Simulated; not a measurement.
# Li64S32Na: the cost of one run

All numbers are computed with an electronic-structure code (PAW, plane waves).

## (1) Starting point

97 atoms (64 Li, 32 S, 1 Na); a = 11.314 Å, b = 11.314 Å, c = 11.314 Å, α = 90.00°, β = 90.00°, γ = 90.00°. All atoms were shaken off their sites by about 0.02 Å along each axis; atoms next to an added one may be pushed further to make room. Defect site 1: (0.500, 0.750, 0.500). Starting moments add up to 1 μB.

The runs, in order: (2) PBEsol relaxation at the single k point (¼, ¼, ¼), on 1 × NVIDIA H100 80GB HBM3 with 5 threads of AMD EPYC 7R13; (3) HSE06 single point at the single k point (¼, ¼, ¼), on 1 × NVIDIA H100 80GB HBM3 with 5 threads of AMD EPYC 7R13; (4) r²SCAN single point at the single k point (¼, ¼, ¼), on 1 × NVIDIA H100 80GB HBM3 with 5 threads of AMD EPYC 7R13.

## (2) Relaxing the atoms with PBEsol

in.yaml reads:

```yaml
crystal:
  lattice:
    - [11.313908, 0.000000, 0.000000]
    - [0.000000, 11.313908, 0.000000]
    - [0.000000, 0.000000, 11.313908]
  atoms:
    - { symbol: Li, position: [0.378541, 0.124015, 0.122702] }
    - { symbol: Li, position: [0.375241, 0.121304, 0.624596] }
    - { symbol: Li, position: [0.374408, 0.625443, 0.124978] }
    - { symbol: Li, position: [0.370675, 0.625849, 0.621854], spin: 0.067 }
    - { symbol: Li, position: [0.874818, 0.125411, 0.126403] }
    - { symbol: Li, position: [0.875367, 0.128608, 0.624021] }
    - { symbol: Li, position: [0.873730, 0.625517, 0.122617] }
    - { symbol: Li, position: [0.875759, 0.627214, 0.625881] }
    - { symbol: Li, position: [0.122877, 0.372911, 0.125804] }
    - { symbol: Li, position: [0.125489, 0.374804, 0.625674] }
    - { symbol: Li, position: [0.126498, 0.878076, 0.128636] }
    - { symbol: Li, position: [0.126209, 0.876245, 0.625486] }
    - { symbol: Li, position: [0.625284, 0.377577, 0.125353] }
    - { symbol: Li, position: [0.624406, 0.376705, 0.623870] }
    - { symbol: Li, position: [0.625248, 0.874949, 0.127827] }
    - { symbol: Li, position: [0.624455, 0.876187, 0.625908], spin: 0.067 }
    - { symbol: Li, position: [0.126107, 0.121833, 0.373875] }
    - { symbol: Li, position: [0.125571, 0.123913, 0.876585] }
    - { symbol: Li, position: [0.123470, 0.624188, 0.374445] }
    - { symbol: Li, position: [0.128418, 0.623092, 0.875291] }
    - { symbol: Li, position: [0.625565, 0.123513, 0.375484] }
    - { symbol: Li, position: [0.625995, 0.125890, 0.874902] }
    - { symbol: Li, position: [0.625254, 0.621294, 0.372955], spin: 0.067 }
    - { symbol: Li, position: [0.625910, 0.626027, 0.877007] }
    - { symbol: Li, position: [0.126232, 0.124588, 0.123210] }
    - { symbol: Li, position: [0.125751, 0.123625, 0.627439] }
    - { symbol: Li, position: [0.122644, 0.625409, 0.126593] }
    - { symbol: Li, position: [0.128119, 0.626423, 0.625237] }
    - { symbol: Li, position: [0.622965, 0.129542, 0.125005] }
    - { symbol: Li, position: [0.620741, 0.124105, 0.625710] }
    - { symbol: Li, position: [0.626925, 0.622962, 0.127026] }
    - { symbol: Li, position: [0.624601, 0.627830, 0.626206], spin: 0.067 }
    - { symbol: Li, position: [0.372281, 0.376238, 0.374120] }
    - { symbol: Li, position: [0.373898, 0.374590, 0.874158] }
    - { symbol: Li, position: [0.372074, 0.874006, 0.375631], spin: 0.067 }
    - { symbol: Li, position: [0.374182, 0.874225, 0.872635] }
    - { symbol: Li, position: [0.877454, 0.374001, 0.376662] }
    - { symbol: Li, position: [0.877332, 0.373962, 0.874571] }
    - { symbol: Li, position: [0.877575, 0.874934, 0.373157] }
    - { symbol: Li, position: [0.877681, 0.876316, 0.875695] }
    - { symbol: Li, position: [0.375202, 0.374437, 0.125150] }
    - { symbol: Li, position: [0.377318, 0.376565, 0.625960] }
    - { symbol: Li, position: [0.372244, 0.875716, 0.126501] }
    - { symbol: Li, position: [0.376197, 0.874162, 0.624826], spin: 0.067 }
    - { symbol: Li, position: [0.872787, 0.373903, 0.128452] }
    - { symbol: Li, position: [0.874286, 0.374803, 0.627098] }
    - { symbol: Li, position: [0.872031, 0.873662, 0.127540] }
    - { symbol: Li, position: [0.871794, 0.870895, 0.626713] }
    - { symbol: Li, position: [0.372613, 0.120518, 0.374477] }
    - { symbol: Li, position: [0.376657, 0.125180, 0.874232] }
    - { symbol: Li, position: [0.376868, 0.625021, 0.376318], spin: 0.067 }
    - { symbol: Li, position: [0.371728, 0.622540, 0.874778] }
    - { symbol: Li, position: [0.876765, 0.122840, 0.377535] }
    - { symbol: Li, position: [0.874366, 0.126028, 0.876561] }
    - { symbol: Li, position: [0.874246, 0.624428, 0.375061] }
    - { symbol: Li, position: [0.871668, 0.625069, 0.872855] }
    - { symbol: Li, position: [0.123246, 0.377519, 0.376558] }
    - { symbol: Li, position: [0.124679, 0.371330, 0.873872] }
    - { symbol: Li, position: [0.126294, 0.874631, 0.377117] }
    - { symbol: Li, position: [0.129196, 0.876912, 0.874347] }
    - { symbol: Li, position: [0.623702, 0.375701, 0.373296] }
    - { symbol: Li, position: [0.625422, 0.372920, 0.875966] }
    - { symbol: Li, position: [0.623322, 0.878608, 0.372171], spin: 0.067 }
    - { symbol: Li, position: [0.625130, 0.872857, 0.879777] }
    - { symbol: S, position: [0.001646, 0.000446, 0.001141] }
    - { symbol: S, position: [0.000134, 0.998090, 0.499784] }
    - { symbol: S, position: [0.998538, 0.501502, 0.998001] }
    - { symbol: S, position: [0.001170, 0.502346, 0.500414] }
    - { symbol: S, position: [0.499539, 0.998699, 0.000254] }
    - { symbol: S, position: [0.501809, 0.000014, 0.505739], spin: 0.067 }
    - { symbol: S, position: [0.497406, 0.501470, 0.997750] }
    - { symbol: S, position: [0.500675, 0.499212, 0.498841], spin: 0.067 }
    - { symbol: S, position: [0.249126, 0.247178, 0.002717] }
    - { symbol: S, position: [0.252193, 0.248362, 0.501047] }
    - { symbol: S, position: [0.247738, 0.753025, 0.000265] }
    - { symbol: S, position: [0.248157, 0.751072, 0.500563], spin: 0.067 }
    - { symbol: S, position: [0.747158, 0.251165, 0.999199] }
    - { symbol: S, position: [0.749261, 0.249070, 0.499735] }
    - { symbol: S, position: [0.749978, 0.754252, 0.998280] }
    - { symbol: S, position: [0.749812, 0.749420, 0.500373], spin: 0.067 }
    - { symbol: S, position: [0.248937, 0.000478, 0.249570] }
    - { symbol: S, position: [0.248959, 0.997104, 0.750572] }
    - { symbol: S, position: [0.250948, 0.500110, 0.251497] }
    - { symbol: S, position: [0.248600, 0.497389, 0.749305] }
    - { symbol: S, position: [0.750222, 0.997786, 0.248038] }
    - { symbol: S, position: [0.752063, 0.997459, 0.748077] }
    - { symbol: S, position: [0.751046, 0.500637, 0.248502] }
    - { symbol: S, position: [0.749443, 0.498861, 0.750577] }
    - { symbol: S, position: [0.997436, 0.248274, 0.248479] }
    - { symbol: S, position: [0.000481, 0.246800, 0.749769] }
    - { symbol: S, position: [0.000845, 0.748810, 0.254060] }
    - { symbol: S, position: [0.998849, 0.748079, 0.752297] }
    - { symbol: S, position: [0.499924, 0.249152, 0.248804] }
    - { symbol: S, position: [0.501344, 0.246907, 0.746876] }
    - { symbol: S, position: [0.496691, 0.749790, 0.249158], spin: 0.067 }
    - { symbol: S, position: [0.498495, 0.748558, 0.753637], spin: 0.067 }
    - { symbol: Na, position: [0.500380, 0.750612, 0.502022], spin: 0.067 }
  symmetry: { detect: false }
kpoints:
  mp_grid: { grid: [1, 1, 1], shift: [0.25, 0.25, 0.25] }
hamiltonian:
  xc: pbesol
magnetization:
  spin_polarized: true
scf:
  occupations: { method: fermi_dirac, width: 0.01 }
relax:
  f_tol: 0.03
  max_steps: 80
  escape_saddle: false
  adjacent_minimum: "off"
output:
  forces: true
  eigenvalues: true
  populations: true
```

Launch:

```sh
$ dft run in.yaml --threads 5 --pin off --max-ram 61750MiB --runs-dir r --events-out ev --progress --plain --backend cuda --devices 0, --max-vram 37GiB
```

Q: Estimate wall time and peak memory on 1 × NVIDIA H100 80GB HBM3 with 5 threads of AMD EPYC 7R13, shared host.

About 43 s, with a peak of 1.5 GiB on the host.
